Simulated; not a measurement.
# C6H7N (SMILES Cc1cccnc1) at revPBE/6-31G(d) (spherical functions)

What is the energy change on altering one bond length of C6H7N at revPBE/6-31G* (spherical functions)? 

The results are computed with an electronic-structure code.

49 further runs of the same task are left out: 49 set aside as unsound or not needed. Runs told in other sessions of the task aren't counted.

### Step 1. The system as given

The species is C6H7N (14 atoms), meant as a singlet with charge 0. SMILES: `Cc1cccnc1`. Geometry: relaxed at PBE0-D4/def2-TZVP.

Bond lengths: C1–C2 1.496 Å, C2–C3 1.390 Å, C3–C4 1.383 Å, C4–C5 1.387 Å, C5–N6 1.327 Å, C2–C7 1.391 Å, N6–C7 1.328 Å, C1–H8 1.093 Å, C1–H9 1.093 Å, C1–H10 1.091 Å, C3–H11 1.086 Å, C4–H12 1.084 Å, C5–H13 1.087 Å, C7–H14 1.088 Å. Some angles: C1–C2–C3 121.9°, C1–C2–C7 121.4°, C3–C2–C7 116.7°, C2–C3–C4 119.5°, C3–C4–C5 118.5°, C4–C5–N6 123.1°, C5–N6–C7 117.5°, C2–C7–N6 124.6°, C2–C1–H8 111.2°, C2–C1–H9 111.2°.

### Step 2. The energy at revPBE/6-31G(d) (spherical functions)

Contents of job.yaml:

```yaml
crystal:
  periodic: [false, false, false]
  atoms:
    - {symbol: C, position_ang: [0.524950, -1.512410, 1.327200]}
    - {symbol: C, position_ang: [0.224560, -0.405030, 0.367760]}
    - {symbol: C, position_ang: [-1.070980, -0.129080, -0.055040]}
    - {symbol: C, position_ang: [-1.291690, 0.907450, -0.943280]}
    - {symbol: C, position_ang: [-0.202590, 1.643880, -1.386730]}
    - {symbol: "N", position_ang: [1.042560, 1.400960, -0.999040]}
    - {symbol: C, position_ang: [1.235050, 0.401840, -0.145980]}
    - {symbol: H, position_ang: [0.202320, -2.478600, 0.930130]}
    - {symbol: H, position_ang: [0.007360, -1.363200, 2.278590]}
    - {symbol: H, position_ang: [1.594470, -1.574950, 1.533780]}
    - {symbol: H, position_ang: [-1.901330, -0.725030, 0.311300]}
    - {symbol: H, position_ang: [-2.290600, 1.144890, -1.289580]}
    - {symbol: H, position_ang: [-0.339560, 2.465350, -2.084670]}
    - {symbol: H, position_ang: [2.265470, 0.223930, 0.155570]}
basis:
  gaussian:
    orbitals: 6-31G_st_-spherical.json
hamiltonian:
  xc: {name: revPBE}
accuracy: high
output:
  orbitals: {seedname: orbitals}
```

The basis set 6-31G* is read from a file made from the Basis Set Exchange's data (not shown).

Run with:

```console
$ dft run job.yaml --threads 1 --pin off --max-ram 3480MiB --events-out events.jsonl --progress --plain --runs-dir runs
```

What it wrote:

```text
Warning: RAYON_NUM_THREADS=1 ignored (pool sized by the plan → 1); use --threads N
Functional definition: revPBE
  name "revPBE"
  parameter kappa = 1.245
  parameter beta = 0.06672455060314922
  exchange = pbe_x(kappa = kappa, mu = beta*pi^2/3)
  correlation = pbe_c(beta = beta)
2824 factors; integrals over basis functions are off by at most 5.3e-9 eV
mean field evaluation 1: about -7814.2448 eV, gradient 6.0e1 eV
mean field evaluation 2: about -7807.7831 eV, gradient 7.8e1 eV
mean field evaluation 4: about -7823.5705 eV, gradient 7.4e0 eV
mean field evaluation 8: about -7823.6753 eV, gradient 2.0e-1 eV
mean field evaluation 16: about -7823.6754 eV, gradient 7.8e-5 eV
mean field -7823.67542789 eV, -287.5147688971 hartree, gradient 2.5e-8 eV, S^2 0.000000; 0 other end points of the search recorded, 0 dependent functions left out
reference -7823.67543112 eV, -287.5147690159 hartree; 25, 25 occupied and 87, 87 virtual orbitals, 2824 factors
Total energy: -7823.67543112 eV, -287.5147690159 hartree
```

It took 14 s on 1 thread of Intel Xeon Platinum 8259CL at 2.50GHz (Skylake/Cascade Lake), shared host; peak memory 0.4 GiB.

### Step 3. The distorted shape

Contents of input.yaml:

```yaml
crystal:
  periodic: [false, false, false]
  atoms:
    - {symbol: C, position_ang: [0.545497, -1.635640, 1.431899]}
    - {symbol: C, position_ang: [0.245107, -0.528260, 0.472459]}
    - {symbol: C, position_ang: [-1.050433, -0.252310, 0.049659]}
    - {symbol: C, position_ang: [-1.271143, 0.784220, -0.838581]}
    - {symbol: C, position_ang: [-0.182043, 1.520650, -1.282031]}
    - {symbol: "N", position_ang: [1.063107, 1.277730, -0.894341]}
    - {symbol: C, position_ang: [1.255597, 0.278610, -0.041281]}
    - {symbol: H, position_ang: [0.222867, -2.601830, 1.034829]}
    - {symbol: H, position_ang: [0.027907, -1.486430, 2.383289]}
    - {symbol: H, position_ang: [1.615017, -1.698180, 1.638479]}
    - {symbol: H, position_ang: [-1.880783, -0.848260, 0.415999]}
    - {symbol: H, position_ang: [-2.270053, 1.021660, -1.184881]}
    - {symbol: H, position_ang: [-0.339560, 2.465350, -2.084670]}
    - {symbol: H, position_ang: [2.286017, 0.100700, 0.260269]}
basis:
  gaussian:
    orbitals: 6-31G_st_-spherical.json
magnetization:
  spin_polarized: false
hamiltonian:
  xc: {name: revPBE}
accuracy: high
output:
  orbitals: {seedname: orbitals}
```

The basis set 6-31G* is read from a file made from the Basis Set Exchange's data (not shown).

Run with:

```console
$ dft run input.yaml --threads 1 --pin off --max-ram 3480MiB --events-out events.jsonl --progress --plain --runs-dir runs
```

What it wrote:

```text
Warning: RAYON_NUM_THREADS=1 ignored (pool sized by the plan → 1); use --threads N
[... 6 set-up lines as earlier in the session ...]
2824 factors; integrals over basis functions are off by at most 4.8e-9 eV
mean field evaluation 1: about -7813.7555 eV, gradient 6.1e1 eV
mean field evaluation 2: about -7805.3774 eV, gradient 8.3e1 eV
mean field evaluation 4: about -7823.2752 eV, gradient 8.0e0 eV
mean field evaluation 8: about -7823.4036 eV, gradient 2.6e-1 eV
mean field evaluation 16: about -7823.4038 eV, gradient 7.4e-5 eV
mean field -7823.40377162 eV, -287.5047857136 hartree, gradient 4.6e-8 eV, S^2 0.000000; 0 other end points of the search recorded, 0 dependent functions left out
reference -7823.40377492 eV, -287.5047858347 hartree; 25, 25 occupied and 87, 87 virtual orbitals, 2824 factors
Total energy: -7823.40377492 eV, -287.5047858347 hartree
```

It took 14 s on 1 thread of Intel Xeon Platinum 8259CL at 2.50GHz (Skylake/Cascade Lake), shared host; peak memory 0.4 GiB.

### Step 4. Summary of results

At revPBE/6-31G* (spherical functions):

| quantity | value |
| --- | --- |
| first shape: total energy | -287.51477 Eh |
| first shape: HOMO energy | -5.37 eV |
| first shape: LUMO energy | -1.21 eV |
| first shape: HOMO–LUMO gap | 4.16 eV |
| distorted shape: total energy | -287.50479 Eh |
| distorted shape: HOMO energy | -5.42 eV |
| distorted shape: LUMO energy | -1.25 eV |
| distorted shape: HOMO–LUMO gap | 4.17 eV |
| energy change with the C5–H13 bond stretched from 1.087 to 1.250 Å | 0.272 eV |

**Reading.** With the C5–H13 bond stretched from 1.087 to 1.250 Å the energy rises by 0.27 eV (6.3 kcal/mol). The first shape isn't relaxed at this level, so the change isn't measured from a minimum.
